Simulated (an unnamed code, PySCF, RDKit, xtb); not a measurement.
# Which structure has the formula CH5FGe?

Only the formula CH5FGe is given. Aim: find the structure of lowest free energy at 298.15 K, then its properties.

Plan: many cheap relaxations first (GFN2-xTB), then density-functional screening, relaxation at PBE0-D3(BJ)/def2-SVP, vibrations and a final energy. The numbers are computed, not measured.

4 further runs of the same task are left out: 4 set aside as unsound or not needed.

**1. Drawing up candidates**

A program enumerates the bonding patterns with one Lewis structure each (two rings at most, one unusual centre or charged pair), with their diastereomers. O–O, O–halogen and N–halogen bonds and N–N–N chains are not drawn. That gives 2 candidates.

```csv
label,SMILES,spin
c405,F[CH2][GeH3],singlet
c804,[CH3][GeH2][F],singlet
```

Candidates are built by distance geometry, with a force field where one applies, in up to four conformers (letters a to d). 6 starts with atoms placed at random are added, to find patterns that the rules miss.

**2. Search with GFN2-xTB**

All 8 starts are relaxed the same way. One of them, c405a (enumerated, embedded by distance geometry and UFF), in full:

Input file start.xyz:

```xyz
8
c405a
C      1.121736    -0.164119    -0.999676
F      1.006389     0.829932    -1.976391
Ge    -0.254855    -1.440478    -1.206064
H      2.124867    -0.610576    -1.100291
H      1.057672     0.357307     0.021776
H     -0.104587    -2.143785    -2.563173
H     -0.099387    -2.540383    -0.097520
H     -1.666840    -0.773106    -1.052823
```

On the command line:

```console
$ xtb start.xyz --gfn 2 --opt
```

What it wrote, cut to the lines that bear on the results:

```text
* xtb version 6.7.1
[...]
          :  # basis functions                  23          :
[...]
          :  # electrons                        20          :
[...]
          :  Hamiltonian                  GFN2-xTB          :
[...]
          :  net charge                          0          :
          :  unpaired electrons                  0          :
[...]
   *** convergence criteria satisfied after 10 iterations ***
[...]
   *** GEOMETRY OPTIMIZATION CONVERGED AFTER 6 ITERATIONS ***
[...]
   *** convergence criteria satisfied after 3 iterations ***
[...]
         ::                     SUMMARY                     ::
         :::::::::::::::::::::::::::::::::::::::::::::::::::::
         :: total energy             -11.326511076006 Eh    ::
         :: gradient norm              0.000581767294 Eh/a0 ::
         :: HOMO-LUMO gap              8.017242021003 eV    ::
         ::.................................................::
         :: SCC energy               -11.393931851810 Eh    ::
         :: -> isotropic ES            0.011295808512 Eh    ::
         :: -> anisotropic ES          0.000551577915 Eh    ::
         :: -> anisotropic XC         -0.001258037704 Eh    ::
         :: -> dispersion             -0.002983485828 Eh    ::
         :: repulsion energy           0.067420775803 Eh    ::
         :: add. restraining           0.000000000000 Eh    ::
         :: total charge               0.000000000000 e     ::
         :::::::::::::::::::::::::::::::::::::::::::::::::::::
[...]
        10        2.0000           -0.4264961             -11.6055 (HOMO)
        11                         -0.1318678              -3.5883 (LUMO)
[...]
     #   Z          covCN         q      C6AA      α(0)
     1   6 C        3.516     0.057    20.955     6.758
     2   9 F        0.798    -0.244    11.702     4.041
     3  32 Ge       3.720     0.089   170.067    23.413
     4   1 H        0.924     0.051     2.305     2.374
     5   1 H        0.924     0.051     2.306     2.375
     6   1 H        0.940     0.003     3.010     2.712
     7   1 H        0.939    -0.010     3.228     2.809
     8   1 H        0.940     0.003     2.997     2.707
[...]
     #   Z sym  total        # sym  WBO       # sym  WBO       # sym  WBO
 ---------------------------------------------------------------------------
     1   6 C    3.869 --     5 H    0.966     4 H    0.966     2 F    0.936
                             3 Ge   0.877
     2   9 F    1.043 --     1 C    0.936
     3  32 Ge   3.583 --     1 C    0.877     6 H    0.867     8 H    0.867
                             7 H    0.866
     4   1 H    0.997 --     1 C    0.966
     5   1 H    0.997 --     1 C    0.966
     6   1 H    1.000 --     3 Ge   0.867
     7   1 H    1.000 --     3 Ge   0.866
     8   1 H    1.000 --     3 Ge   0.867
 ---------------------------------------------------------------------------
[...]
molecular dipole:
                 x           y           z       tot (Debye)
 q only:       -0.081      -0.628       0.475
   full:        0.157      -0.480       0.583       1.960
molecular quadrupole (traceless):
[...]
          | TOTAL ENERGY              -11.326511076006 Eh   |
          | GRADIENT NORM               0.000581767294 Eh/α |
          | HOMO-LUMO GAP               8.017242021003 eV   |
           -------------------------------------------------
[...]
```

**3. Distinct minima at GFN2-xTB**

8 of the 8 relaxations converged; 2 ended on a minimum already found. 6 distinct structures remain:

```csv
label,start,SMILES after,spin,energy (kcal/mol),note
c804a,drawn and random,[CH3][GeH2][F],singlet,0.0,
c405a,drawn,F[CH2][GeH3],singlet,36.1,
c374,random,[CH3][GeH].[FH] ‡,singlet,37.2,fell apart
c882,random,[CH3][GeH].[FH] ‡,singlet,39.8,fell apart
c331,random,F.[CH2]=[GeH2],singlet,84.3,fell apart
c705,random,F[CH]=[GeH2].[H][H],singlet,96.2,fell apart
```

‡ marks the bonded skeleton alone, with all bonds drawn single: no Lewis structure was assigned that passes a check against the bond lengths.

**4. Second filter: single points**

A choice of the minima (the low ones first, few conformers of a pattern, up to a cap) and the lowest that fell apart get a single point at r2SCAN-D4/def2-SVP on the tight-binding geometry, and one at HF/STO-3G for comparison. The lowest singlets are also tried as triplets at the same geometry (label ending in t). The first, c804a:

Input file input.yaml:

```yaml
basis:
  gaussian:
    orbitals: def2-SVP
crystal:
  periodic: [false, false, false]
  atoms:
    - symbol: C
      position_ang: [-0.084653, -1.735924, -0.918187]
    - symbol: F
      position_ang: [1.670070, 0.452868, -0.010638]
    - symbol: Ge
      position_ang: [0.768706, -0.043222, -1.428185]
    - symbol: H
      position_ang: [-0.730104, -1.574431, -0.058422]
    - symbol: H
      position_ang: [-0.679813, -2.146580, -1.728406]
    - symbol: H
      position_ang: [0.677592, -2.460969, -0.643114]
    - symbol: H
      position_ang: [1.850787, -0.109241, -2.471681]
    - symbol: H
      position_ang: [-0.135699, 1.139184, -1.645737]
hamiltonian:
  xc: r2scan
  dispersion: d4
scf:
  lower_state_search: "off"
```

On the command line:

```console
$ dft run input.yaml --threads 1 --pin off --max-ram 2610MiB --events-out events.jsonl --progress --plain --runs-dir runs
```

What it wrote, cut to the lines that bear on the results:

```text
Warning: RAYON_NUM_THREADS=1 ignored (pool sized by the plan → 1); use --threads N
Functional definition: r2SCAN
  name "r2SCAN"
[...]
947 factors; their error is unknown
[...]
mean field -60342.45333161 eV, -2217.5442583528 hartree, gradient 2.0e-6 eV, S^2 0.000000; 0 other end points of the search recorded, 0 dependent functions left out
reference -60342.45334037 eV, -2217.5442586747 hartree; 26, 26 occupied and 59, 59 virtual orbitals, 947 factors
Total energy: -60342.47905734 eV, -2217.5452037561 hartree
Checks for a lower state left out: stability, starts, cluster_reference, orbital_swaps, neighbouring_geometries, increment
```

Wall time 1.3 s (1 thread of Intel Xeon Platinum 8488C (Sapphire Rapids), shared host).

Relative energies in kcal/mol, each column from its lowest structure that stays in one piece:

```csv
label,SMILES,spin,GFN2-xTB,HF/STO-3G,r2SCAN-D4/def2-SVP
c804a,[CH3][GeH2][F],singlet,0.0,0.0,0.0
c405a,F[CH2][GeH3],singlet,36.1,12.5,39.4
c374,[CH3][GeH].[FH] ‡,singlet,37.2,97.3,50.0
c804at,[CH3][GeH2][F],triplet,–,–,167.4
c405at,F[CH2][GeH3],triplet,–,–,207.5
```

‡ marks the bonded skeleton alone, with all bonds drawn single: no Lewis structure was assigned that passes a check against the bond lengths.

**5. Relaxing the best candidates**

3 candidates are relaxed at PBE0-D3(BJ)/def2-SVP (chosen among the lowest in one piece, with other spins of them); 1 did not finish. The first, c804a:

input.yaml, as its differences from that of step 4:

```diff
@@ -1,4 +1 @@
-basis:
-  gaussian:
-    orbitals: def2-SVP
 crystal:
@@ -22,6 +19,11 @@
       position_ang: [-0.135699, 1.139184, -1.645737]
-hamiltonian:
-  xc: r2scan
-  dispersion: d4
+basis:
+  gaussian:
+    orbitals: def2-SVP
 scf:
   lower_state_search: "off"
+hamiltonian:
+  xc: {name: PBE0}
+  dispersion: d3bj
+relax:
+  f_tol: 0.003
```

On the command line:

```console
$ dft run input.yaml --threads 1 --pin off --max-ram 2610MiB --events-out events.jsonl --progress --plain --runs-dir runs
```

What it wrote, cut to the lines that bear on the results:

```text
Warning: RAYON_NUM_THREADS=1 ignored (pool sized by the plan → 1); use --threads N
[...]
Functional definition: PBE0
  name "PBE0"
[...]
912 factors; integrals over basis functions are off by at most 2.8e-4 eV
[...]
mean field -60333.37527207 eV, -2217.2106458179 hartree, gradient 5.3e-6 eV, S^2 0.000000; 0 other end points of the search recorded, 0 dependent functions left out
[...]
reference -60333.37529681 eV, -2217.2106467271 hartree; 26, 26 occupied and 59, 59 virtual orbitals, 912 factors
relax step   1: F+E_penalty+E_count = -60333.47469109 eV  Δ(F+E_penalty+E_count) = +0.000e0 eV  max|allowed force component| = 9.796e-1 eV/Å  Δτ_max = 0.0000 Å  (13 SCF iters, accepted)
[...]
relax step   5: F+E_penalty+E_count = -60333.55460394 eV  Δ(F+E_penalty+E_count) = -9.830e-5 eV  max|allowed force component| = 2.350e-3 eV/Å  Δτ_max = 0.0050 Å  (13 SCF iters, accepted)
[...]
Total energy: -60333.55462990 eV, -2217.2172370968 hartree
Atom 0 at    -0.067342    -1.709731    -0.916280 Å, force     0.000209    -0.000236     0.000846 eV/Å
Atom 1 at     1.700294     0.471410     0.034488 Å, force    -0.000299    -0.000788     0.000470 eV/Å
Atom 2 at     0.795130    -0.037313    -1.372908 Å, force    -0.000062     0.001021    -0.001684 eV/Å
Atom 3 at    -0.741272    -1.567064    -0.059726 Å, force    -0.000063    -0.000365     0.000235 eV/Å
Atom 4 at    -0.654798    -2.079372    -1.770157 Å, force     0.000473     0.000785    -0.000038 eV/Å
Atom 5 at     0.686358    -2.465297    -0.653075 Å, force    -0.000153    -0.000307     0.000265 eV/Å
Atom 6 at     1.826001    -0.185219    -2.506029 Å, force     0.000183    -0.000201    -0.000140 eV/Å
Atom 7 at    -0.207485     1.094270    -1.660682 Å, force    -0.000288     0.000092     0.000046 eV/Å
Dipole moment:    -0.299113    -0.273942    -0.304889 e Å
Checks for a lower state left out: stability, starts, cluster_reference, orbital_swaps, neighbouring_geometries, increment
```

Run time: 12 s. Hardware: 1 thread of Intel Xeon Platinum 8488C (Sapphire Rapids), shared host.

Energy change by step (eV): 0.0000, -0.0744, -0.0792, -0.0798, -0.0799, -0.0799.

After the run. Bond lengths: C1–Ge3 1.936 Å, F2–Ge3 1.749 Å, C1–H4 1.099 Å, C1–H5 1.100 Å, C1–H6 1.099 Å, Ge3–H7 1.539 Å, Ge3–H8 1.539 Å. Some angles: C1–Ge3–F2 107.0°, C1–Ge3–H7 112.9°, C1–Ge3–H8 112.9°, F2–Ge3–H7 105.9°, F2–Ge3–H8 105.9°, Ge3–C1–H4 110.2°, Ge3–C1–H5 110.2°, Ge3–C1–H6 110.2°, H7–Ge3–H8 111.7°, H4–C1–H5 108.7°.

**6. After refinement**

```csv
label,spin,r2SCAN-D4/def2-SVP (kcal/mol),"PBE0-D3(BJ)/def2-SVP, relaxed (kcal/mol)",time
c804a,singlet,0.0,0.0,12 s
c405a,singlet,39.4,38.3,12 s
```

c804a: Bond lengths: C1–Ge3 1.936 Å, F2–Ge3 1.749 Å, C1–H4 1.099 Å, C1–H5 1.100 Å, C1–H6 1.099 Å, Ge3–H7 1.539 Å, Ge3–H8 1.539 Å. Some angles: C1–Ge3–F2 107.0°, C1–Ge3–H7 112.9°, C1–Ge3–H8 112.9°, F2–Ge3–H7 105.9°, F2–Ge3–H8 105.9°, Ge3–C1–H4 110.2°, Ge3–C1–H5 110.2°, Ge3–C1–H6 110.2°, H7–Ge3–H8 111.7°, H4–C1–H5 108.7°.

c405a: Bond lengths: C1–F2 1.376 Å, C1–Ge3 1.972 Å, C1–H4 1.104 Å, C1–H5 1.104 Å, Ge3–H6 1.537 Å, Ge3–H7 1.541 Å, Ge3–H8 1.537 Å. Some angles: F2–C1–Ge3 109.7°, F2–C1–H4 109.2°, F2–C1–H5 109.2°, Ge3–C1–H4 110.4°, Ge3–C1–H5 110.4°, C1–Ge3–H6 109.3°, C1–Ge3–H7 109.2°, C1–Ge3–H8 109.3°, H4–C1–H5 107.8°, H6–Ge3–H7 109.8°.

**7. Harmonic analysis of the finalists**

The lowest few in one piece go on as finalists. Harmonic vibrations at PBE0-D3(BJ)/def2-SVP test each finalist and give the zero-point energy and the thermal terms. The first, c804a:

Input file input.yaml:

```yaml
crystal:
  periodic: [false, false, false]
  atoms:
    - {symbol: C, position_ang: [-0.067342, -1.709731, -0.916280]}
    - {symbol: F, position_ang: [1.700294, 0.471410, 0.034488]}
    - {symbol: Ge, position_ang: [0.795130, -0.037313, -1.372908]}
    - {symbol: H, position_ang: [-0.741272, -1.567064, -0.059726]}
    - {symbol: H, position_ang: [-0.654798, -2.079372, -1.770157]}
    - {symbol: H, position_ang: [0.686358, -2.465297, -0.653075]}
    - {symbol: H, position_ang: [1.826001, -0.185219, -2.506029]}
    - {symbol: H, position_ang: [-0.207485, 1.094270, -1.660682]}
basis:
  gaussian:
    orbitals: def2-SVP
hamiltonian:
  xc: pbe0
  dispersion: d3bj
scf:
  lower_state_search: "off"
phonons: {}
```

On the command line:

```console
$ dft run input.yaml --threads 1 --pin off --max-ram 2610MiB --events-out events.jsonl --progress --plain --runs-dir runs
```

What it wrote, cut to the lines that bear on the results:

```text
Warning: RAYON_NUM_THREADS=1 ignored (pool sized by the plan → 1); use --threads N
Functional definition: PBE0
  name "PBE0"
[...]
915 factors; integrals over basis functions are off by at most 3.2e-4 eV
[...]
mean field -60333.45486998 eV, -2217.2135709874 hartree, gradient 6.9e-6 eV, S^2 0.000000; 0 other end points of the search recorded, 0 dependent functions left out
[...]
reference -60333.45489488 eV, -2217.2135719023 hartree; 26, 26 occupied and 59, 59 virtual orbitals, 915 factors
[...]
915 factors; integrals over basis functions are off by at most 3.2e-4 eV
mean field -60333.45471101 eV, -2217.2135651452 hartree, gradient 1.6e-6 eV, S^2 0.000000; 0 other end points of the search recorded, 0 dependent functions left out
[...]
reference -60333.45473591 eV, -2217.2135660601 hartree; 26, 26 occupied and 59, 59 virtual orbitals, 915 factors
[...]
915 factors; integrals over basis functions are off by at most 3.2e-4 eV
[...]
Atom 1 at     1.700294     0.471410     0.034488 Å, force    -0.000154    -0.000651     0.000613 eV/Å
Atom 2 at     0.795130    -0.037313    -1.372908 Å, force    -0.000211     0.000827    -0.001797 eV/Å
Atom 3 at    -0.741272    -1.567064    -0.059726 Å, force    -0.000057    -0.000367     0.000231 eV/Å
Atom 4 at    -0.654798    -2.079372    -1.770157 Å, force     0.000470     0.000793    -0.000060 eV/Å
Atom 5 at     0.686358    -2.465297    -0.653075 Å, force    -0.000154    -0.000306     0.000266 eV/Å
Atom 6 at     1.826001    -0.185219    -2.506029 Å, force     0.000195    -0.000181    -0.000130 eV/Å
Atom 7 at    -0.207485     1.094270    -1.660682 Å, force    -0.000282     0.000120     0.000051 eV/Å
Dipole moment:    -0.299113    -0.273943    -0.304888 e Å
Vibrations: 115.23 195.30 457.89 622.02 664.14 704.76 735.50 852.43 862.18 877.69 1258.35 1426.88 1432.29 2167.29 2170.29 3070.73 3181.14 3191.05 cm⁻¹, zero-point energy 1.486890 eV
Checks for a lower state left out: stability, starts, cluster_reference, orbital_swaps, neighbouring_geometries, increment
```

Run time: 89 s. Hardware: 1 thread of Intel Xeon Platinum 8488C (Sapphire Rapids), shared host.

**8. Thermal terms of the finalists**

At 298.15 K and 1 atm, ideal gas, rigid rotor and harmonic oscillator:

```csv
label,SMILES,spin,point group,lowest mode (cm⁻¹),zero-point (kcal/mol),G − E (kcal/mol)
c804a,[CH3][GeH2][F],singlet,Cs,115,34.3,16.5
c405a,F[CH2][GeH3],singlet,Cs,137,33.2,15.5
```

**9. Energies at the top level**

Single points at CCSD(T)/def2-TZVP on the refined geometries decide the order.

c804a, CCSD(T)/def2-TZVP:

input.yaml, as its differences from that of step 7:

```diff
@@ -13,8 +13,5 @@
   gaussian:
-    orbitals: def2-SVP
-hamiltonian:
-  xc: pbe0
-  dispersion: d3bj
-scf:
-  lower_state_search: "off"
-phonons: {}
+    orbitals: def2-TZVP
+correlation:
+  method: ccsd_t
+  frozen_orbitals: {H: 0, C: 1, F: 1, Ge: 9}
```

On the command line:

```console
$ dft run input.yaml --threads 1 --pin off --max-ram 2610MiB --events-out events.jsonl --progress --plain --runs-dir runs
```

What it wrote, cut to the lines that bear on the results:

```text
Warning: RAYON_NUM_THREADS=1 ignored (pool sized by the plan → 1); use --threads N
Functional definition: HF
  name "HF"
[...]
976 factors; integrals over basis functions are off by at most 1.1e-3 eV
[...]
mean field -60291.89011561 eV, -2215.6860944376 hartree, gradient 1.2e-6 eV, S^2 0.000000; 0 other end points of the search recorded, 0 dependent functions left out
11 core orbitals not correlated: weight in the atoms' cores, before any rotation towards them, 1.000 or more for the frozen orbitals, at most 0.000 for the correlated occupied ones
reference -60291.89011561 eV, -2215.6860944376 hartree; 15, 15 occupied and 114, 114 virtual orbitals, 976 factors
second order -18.45719654 eV of doubles, -0.00000000 eV of singles
cycle   1  -18.52040998 eV  change   -6.3e-2 eV  update   9.7e-2
[...]
cycle   8  -19.10725576 eV  change    2.7e-5 eV  update   3.4e-5
perturbative correction -0.60795656 eV, -0.0223419914 hartree
Total energy: -60311.60532793 eV, -2216.4106151269 hartree
```

It took 33 s on 1 thread of Intel Xeon Platinum 8488C (Sapphire Rapids), shared host; peak memory 0.9 GiB.

**10. c405a at CCSD(T)/def2-TZVP**

Input file input.yaml:

```yaml
crystal:
  periodic: [false, false, false]
  atoms:
    - {symbol: C, position_ang: [1.143399, -0.122600, -0.992453]}
    - {symbol: F, position_ang: [1.011285, 0.834552, -1.971973]}
    - {symbol: Ge, position_ang: [-0.273092, -1.479170, -1.194961]}
    - {symbol: H, position_ang: [2.139328, -0.590918, -1.073485]}
    - {symbol: H, position_ang: [1.076348, 0.359025, -0.001845]}
    - {symbol: H, position_ang: [-0.149957, -2.140591, -2.577186]}
    - {symbol: H, position_ang: [-0.114904, -2.543661, -0.092407]}
    - {symbol: H, position_ang: [-1.647410, -0.801844, -1.069852]}
basis:
  gaussian: {orbitals: def2-TZVP}
correlation: {method: ccsd_t, frozen_orbitals: {H: 0, C: 1, F: 1, Ge: 9}}
```

On the command line:

```console
$ dft run input.yaml --threads 1 --pin off --max-ram 2610MiB --events-out events.jsonl --progress --plain --runs-dir runs
```

What it wrote, cut to the lines that bear on the results:

```text
Warning: RAYON_NUM_THREADS=1 ignored (pool sized by the plan → 1); use --threads N
Functional definition: HF
  name "HF"
[...]
982 factors; integrals over basis functions are off by at most 1.1e-3 eV
[...]
mean field -60290.01378697 eV, -2215.6171406322 hartree, gradient 2.0e-6 eV, S^2 0.000000; 0 other end points of the search recorded, 0 dependent functions left out
11 core orbitals not correlated: weight in the atoms' cores, before any rotation towards them, 1.000 or more for the frozen orbitals, at most 0.000 for the correlated occupied ones
reference -60290.01378697 eV, -2215.6171406322 hartree; 15, 15 occupied and 114, 114 virtual orbitals, 982 factors
second order -18.34948919 eV of doubles, -0.00000000 eV of singles
cycle   1  -18.49442160 eV  change   -1.4e-1 eV  update   9.7e-2
[...]
cycle   9  -19.11232489 eV  change   -1.5e-5 eV  update   1.7e-5
perturbative correction -0.61124011 eV, -0.0224626597 hartree
Total energy: -60309.73735197 eV, -2216.3419682766 hartree
```

Run time: 36 s. Hardware: 1 thread of Intel Xeon Platinum 8488C (Sapphire Rapids), shared host; peak memory 0.9 GiB.

**11. Putting it together**

Energies in kcal/mol from c804a; G adds the thermal terms to the CCSD(T)/def2-TZVP energy. The columns left of the relaxed level are at the tight-binding geometries.

```csv
label,SMILES,spin,GFN2-xTB,HF/STO-3G,r2SCAN-D4/def2-SVP,PBE0-D3(BJ)/def2-SVP,HF/def2-TZVP,MP2/def2-TZVP,CCSD(T)/def2-TZVP,G,share at equilibrium,T1
c804a,[CH3][GeH2][F],singlet,0.0,0.0,0.0,0.0,0.0,0.0,0.0,0.0,100.0 %,0.011
c405a,F[CH2][GeH3],singlet,36.1,12.5,39.4,38.3,43.3,45.8,43.1,42.1,< 0.1 %,0.012
```

Lowest found: c804a, `[CH3][GeH2][F]`, a singlet of point group Cs. Bond lengths: C1–Ge3 1.936 Å, F2–Ge3 1.749 Å, C1–H4 1.099 Å, C1–H5 1.100 Å, C1–H6 1.099 Å, Ge3–H7 1.539 Å, Ge3–H8 1.539 Å. Some angles: C1–Ge3–F2 107.0°, C1–Ge3–H7 112.9°, C1–Ge3–H8 112.9°, F2–Ge3–H7 105.9°, F2–Ge3–H8 105.9°, Ge3–C1–H4 110.2°, Ge3–C1–H5 110.2°, Ge3–C1–H6 110.2°, H7–Ge3–H8 111.7°, H4–C1–H5 108.7°.

```xyz
8

C    -0.0673   -1.7097   -0.9163
F     1.7003    0.4714    0.0345
Ge    0.7951   -0.0373   -1.3729
H    -0.7413   -1.5671   -0.0597
H    -0.6548   -2.0794   -1.7702
H     0.6864   -2.4653   -0.6531
H     1.8260   -0.1852   -2.5060
H    -0.2075    1.0943   -1.6607
```

[end of part 1 of 2]
